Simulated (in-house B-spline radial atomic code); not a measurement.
# Ce⁴⁹⁺: excited configurations in jj coupling

Aim: the energies of several excited configurations of Ce⁴⁹⁺ above a reference configuration, each from its own self-consistent run.

Method: Dirac-Hartree-Fock, average of configuration, Fermi nucleus, basis-set limit. Code: in-house B-spline radial atomic code version 1.

## Step 1: The atom as given

| Property | Result |
| --- | --- |
| element | cerium (Z = 58) |
| charge | +49 |
| electrons | 9 |
| configuration | 1s2 2s2 2p-2 2p+3 |
| Hamiltonian | Dirac-Coulomb |
| nucleus | Fermi, rms radius 4.877 fm |

In configurations, a minus sign after the shell means j = l − 1/2 and a plus sign j = l + 1/2; the count of electrons follows.

The run's settings:

```ini
Z = 58
electrons = 9.0
configuration = 1s2 2s2 2p-2 2p+3
hamiltonian = dirac
method = hf
spin_polarised = False
nucleus = fermi
rms_radius = 4.8771
mass_number = 140
atomic_mass = 139.905448433
speed_of_light = 137.035999084
```

The reference is known from an earlier run: -6164.526668 hartree in all. Up to eight levels, counted from the top:

```
orbital  occupation  energy (eV)  <r> (bohr)
  1s1/2           2     -44479.3     0.02453
  2s1/2           2     -10061.5      0.1020
  2p1/2           2     -9761.46     0.08551
  2p3/2           3     -9290.51     0.09124
```

## Step 2: 1s2 2s2 2p+4 6f-1

The settings differ from step 1 so:

```diff
@@ -2,3 +2,3 @@
 electrons = 9.0
-configuration = 1s2 2s2 2p-2 2p+3
+configuration = 1s2 2s2 2p+4 6f-1
 hamiltonian = dirac
```

The program writes no log. Results of the run, from its result record (rounded, main fields):

```text
status: converged
iterations: 7
energy [hartree]: {"total": -5822.88223556, "kinetic": 6311.55057197, "nuclear": -12472.8774372, "coulomb": 421.120513691, "exact_exchange": -82.6758840522}
breit [hartree]: {"gaunt": 5.077154, "retardation": -0.4093413, "frequency_dependence": -0.07944761}
qed [hartree]: {"self_energy": 5.507233, "uehling": -0.8159489, "wichmann_kroll": 0.02182284}
recoil [hartree]: 0.0190483
total_with_corrections [hartree]: -5813.56171479
orbitals [hartree, bohr; first row names the columns]:
  - ["name", "occ", "eps", "<r>"]
  - ["1s1/2", 2.0, -1647.8911, 0.024502]
  - ["2s1/2", 2.0, -377.16371, 0.10142]
  - ["2p3/2", 4.0, -349.85068, 0.09044]
  - ["6f5/2", 1.0, -34.925249, 0.95262]
sum_r [bohr^k]: {"-1": 215.0561, "1": 1.566218, "2": 1.094518}
energy_minus_base [hartree]: 341.644433
energy_minus_base_with_corrections [hartree]: 340.89518
```

Wall time 0.23 s (1 thread, shared host).

energy_minus_base is the energy less that of the reference run.

## Step 3: Configuration 1s2 2s2 2p+4 4s1

The settings differ from step 2 so:

```diff
@@ -2,3 +2,3 @@
 electrons = 9.0
-configuration = 1s2 2s2 2p+4 6f-1
+configuration = 1s2 2s2 2p+4 4s1
 hamiltonian = dirac
```

Results of the run:

```text
status: converged
iterations: 7
energy [hartree]: {"total": -5872.91594011, "kinetic": 6367.83273447, "nuclear": -12590.9783447, "coulomb": 433.253789884, "exact_exchange": -83.0241197854}
breit [hartree]: {"gaunt": 5.118104, "retardation": -0.4148601, "frequency_dependence": -0.0790415}
qed [hartree]: {"self_energy": 5.543888, "uehling": -0.820934, "wichmann_kroll": 0.02195411}
recoil [hartree]: 0.01923371
total_with_corrections [hartree]: -5863.5275963
orbitals [hartree, bohr; first row names the columns]:
  - ["name", "occ", "eps", "<r>"]
  - ["1s1/2", 2.0, -1646.2059, 0.024502]
  - ["2s1/2", 2.0, -375.80863, 0.10144]
  - ["2p3/2", 4.0, -348.42446, 0.090479]
  - ["4s1/2", 1.0, -84.959275, 0.44103]
sum_r [bohr^k]: {"-1": 217.0924, "1": 1.054821, "2": 0.2846881}
energy_minus_base [hartree]: 291.610728
energy_minus_base_with_corrections [hartree]: 290.929299
```

It took 0.17 s on 1 thread, shared host.

Radial density 4πr²n(r) and radial functions P(r) = rR(r):

| r (bohr) | 4πr²n | 2p3/2 | 4s1/2 |
| --- | --- | --- | --- |
| 0.00172 | 6.757 | 0.0156 | 0.2008 |
| 0.00247 | 11.93 | 0.0310 | 0.2656 |
| 0.00353 | 20.14 | 0.0604 | 0.3422 |
| 0.00504 | 32.19 | 0.1160 | 0.4264 |
| 0.00721 | 47.81 | 0.2194 | 0.5053 |
| 0.0103 | 63.68 | 0.4034 | 0.5508 |
| 0.0148 | 73.10 | 0.7209 | 0.5154 |
| 0.0211 | 69.01 | 1.2066 | 0.3413 |
| 0.0302 | 54.94 | 1.8839 | -0.0172 |
| 0.0431 | 49.00 | 2.6366 | -0.4993 |
| 0.0617 | 60.01 | 3.1822 | -0.8525 |
| 0.0882 | 61.33 | 3.1014 | -0.6278 |
| 0.126 | 34.14 | 2.2389 | 0.3466 |
| 0.180 | 9.121 | 1.0553 | 1.1986 |
| 0.258 | 0.6338 | 0.2663 | 0.3921 |
| 0.369 | 2.159 | 0.0280 | -1.4675 |
| 0.528 | 2.639 | 0.0008 | -1.6244 |
| 0.755 | 0.2374 | 0.0000 | -0.4870 |
| 1.08 | 0.001214 | 0.0000 | -0.0348 |
| 1.54 | 1.506e-07 | 0.0000 | -0.0004 |

On the record's full grid the radial density has clear maxima near r = 0.015, 0.074, 0.44 bohr.

## Step 4: 1s2 2s1 2p-1 2p+4 6f-1

The settings differ from step 3 so:

```diff
@@ -2,3 +2,3 @@
 electrons = 9.0
-configuration = 1s2 2s2 2p+4 4s1
+configuration = 1s2 2s1 2p-1 2p+4 6f-1
 hamiltonian = dirac
```

Results of the run:

```text
status: converged
iterations: 7
energy [hartree]: {"total": -5812.37926723, "kinetic": 6297.97470592, "nuclear": -12458.4555393, "coulomb": 420.525037252, "exact_exchange": -72.4234711477}
breit [hartree]: {"gaunt": 5.301141, "retardation": -0.4601219, "frequency_dependence": -0.08298914}
qed [hartree]: {"self_energy": 5.181582, "uehling": -0.7714111, "wichmann_kroll": 0.02065729}
recoil [hartree]: 0.01787881
total_with_corrections [hartree]: -5803.1725302
orbitals [hartree, bohr; first row names the columns]:
  - ["name", "occ", "eps", "<r>"]
  - ["1s1/2", 2.0, -1645.7185, 0.024522]
  - ["2s1/2", 1.0, -377.36476, 0.10146]
  - ["2p1/2", 1.0, -366.69949, 0.084874]
  - ["2p3/2", 4.0, -348.46317, 0.090612]
  - ["6f5/2", 1.0, -34.923714, 0.95268]
sum_r [bohr^k]: {"-1": 214.8071, "1": 1.550502, "2": 1.091481}
energy_minus_base [hartree]: 352.147401
energy_minus_base_with_corrections [hartree]: 351.284365
```

Run time: 0.31 s. Hardware: 1 thread, shared host.

## Step 5: Configuration 1s2 2s2 2p+4 4d-1

The settings differ from step 4 so:

```diff
@@ -2,3 +2,3 @@
 electrons = 9.0
-configuration = 1s2 2s1 2p-1 2p+4 6f-1
+configuration = 1s2 2s2 2p+4 4d-1
 hamiltonian = dirac
```

Results of the run:

```text
status: converged
iterations: 7
energy [hartree]: {"total": -5867.84874575, "kinetic": 6357.94941286, "nuclear": -12577.9686191, "coulomb": 435.047958038, "exact_exchange": -82.8774975792}
breit [hartree]: {"gaunt": 5.09333, "retardation": -0.411205, "frequency_dependence": -0.0791075}
qed [hartree]: {"self_energy": 5.506402, "uehling": -0.8158635, "wichmann_kroll": 0.02182059}
recoil [hartree]: 0.0192075
total_with_corrections [hartree]: -5858.51416137
orbitals [hartree, bohr; first row names the columns]:
  - ["name", "occ", "eps", "<r>"]
  - ["1s1/2", 2.0, -1646.0742, 0.024502]
  - ["2s1/2", 2.0, -375.51437, 0.10146]
  - ["2p3/2", 4.0, -348.1522, 0.090484]
  - ["4d3/2", 1.0, -79.892272, 0.40827]
sum_r [bohr^k]: {"-1": 216.868, "1": 1.022129, "2": 0.2565803}
energy_minus_base [hartree]: 296.677922
energy_minus_base_with_corrections [hartree]: 295.942734
```

Run time: 0.2 s. Hardware: 1 thread, shared host.

## Step 6: Run with 1s2 2s1 2p-2 2p+3 6d+1

The settings differ from step 5 so:

```diff
@@ -2,3 +2,3 @@
 electrons = 9.0
-configuration = 1s2 2s2 2p+4 4d-1
+configuration = 1s2 2s1 2p-2 2p+3 6d+1
 hamiltonian = dirac
```

Results of the run:

```text
status: converged
iterations: 7
energy [hartree]: {"total": -5829.99559963, "kinetic": 6354.60052626, "nuclear": -12536.1107102, "coulomb": 424.694268823, "exact_exchange": -73.1796844925}
breit [hartree]: {"gaunt": 5.532885, "retardation": -0.460867, "frequency_dependence": -0.06338471}
qed [hartree]: {"self_energy": 5.154082, "uehling": -0.7732844, "wichmann_kroll": 0.02071303}
recoil [hartree]: 0.01772792
total_with_corrections [hartree]: -5820.56772778
orbitals [hartree, bohr; first row names the columns]:
  - ["name", "occ", "eps", "<r>"]
  - ["1s1/2", 2.0, -1644.6895, 0.024526]
  - ["2s1/2", 1.0, -377.14285, 0.10151]
  - ["2p1/2", 2.0, -365.8899, 0.084981]
  - ["2p3/2", 3.0, -348.34345, 0.09067]
  - ["6d5/2", 1.0, -35.149063, 1.006]
sum_r [bohr^k]: {"-1": 216.146, "1": 1.598532, "2": 1.203891}
energy_minus_base [hartree]: 334.531068
energy_minus_base_with_corrections [hartree]: 333.889167
```

Run time: 0.31 s. Hardware: 1 thread, shared host.

## Step 7: Configuration 1s2 2s2 2p-1 2p+4

The settings differ from step 6 so:

```diff
@@ -2,3 +2,3 @@
 electrons = 9.0
-configuration = 1s2 2s1 2p-2 2p+3 6d+1
+configuration = 1s2 2s2 2p-1 2p+4
 hamiltonian = dirac
```

Results of the run:

```text
status: converged
iterations: 7
energy [hartree]: {"total": -6147.38971794, "kinetic": 6679.74238274, "nuclear": -13237.4772804, "coulomb": 497.110358269, "exact_exchange": -86.7651784996}
breit [hartree]: {"gaunt": 5.706205, "retardation": -0.4867702, "frequency_dependence": -0.07941404}
qed [hartree]: {"self_energy": 5.499366, "uehling": -0.816405, "wichmann_kroll": 0.0218454}
recoil [hartree]: 0.01924185
total_with_corrections [hartree]: -6137.52564969
orbitals [hartree, bohr; first row names the columns]:
  - ["name", "occ", "eps", "<r>"]
  - ["1s1/2", 2.0, -1635.5981, 0.024523]
  - ["2s1/2", 2.0, -370.00836, 0.102]
  - ["2p1/2", 1.0, -359.54728, 0.085408]
  - ["2p3/2", 4.0, -341.5711, 0.09119]
sum_r [bohr^k]: {"-1": 228.2389, "1": 0.7032165, "2": 0.07537825}
energy_minus_base [hartree]: 17.1369501
energy_minus_base_with_corrections [hartree]: 16.9312456
```

It took 0.18 s on 1 thread, shared host.

## Step 8: The excitation energies

| net move | configuration | energy above the reference (eV) | with Breit, QED, recoil (eV) | largest <r> (bohr) |
| --- | --- | --- | --- | --- |
| 2p1/2 → 2p3/2 | 1s2 2s2 2p-1 2p+4 | 466.32 | 460.72 | 0.102 |
| 2×2p1/2 → 2p3/2, 4s | 1s2 2s2 2p+4 4s1 | 7935.13 | 7916.59 | 0.441 |
| 2×2p1/2 → 2p3/2, 4d3/2 | 1s2 2s2 2p+4 4d-1 | 8073.02 | 8053.01 | 0.408 |
| 2s → 6d5/2 | 1s2 2s1 2p-2 2p+3 6d+1 | 9103.05 | 9085.59 | 1.01 |
| 2×2p1/2 → 2p3/2, 6f5/2 | 1s2 2s2 2p+4 6f-1 | 9296.62 | 9276.23 | 0.953 |
| 2p1/2, 2s → 2p3/2, 6f5/2 | 1s2 2s1 2p-1 2p+4 6f-1 | 9582.42 | 9558.93 | 0.953 |

At the bottom stands 2p1/2 → 2p3/2 (466.32 eV), at the top 2p1/2, 2s → 2p3/2, 6f5/2 (9582.42 eV). 1 of them lies more than 2 % above the ionisation threshold that Koopmans' theorem gives (9290.51 eV), where such states can decay by emitting an electron. These are averages over configurations, without correlation, not spectroscopic levels.
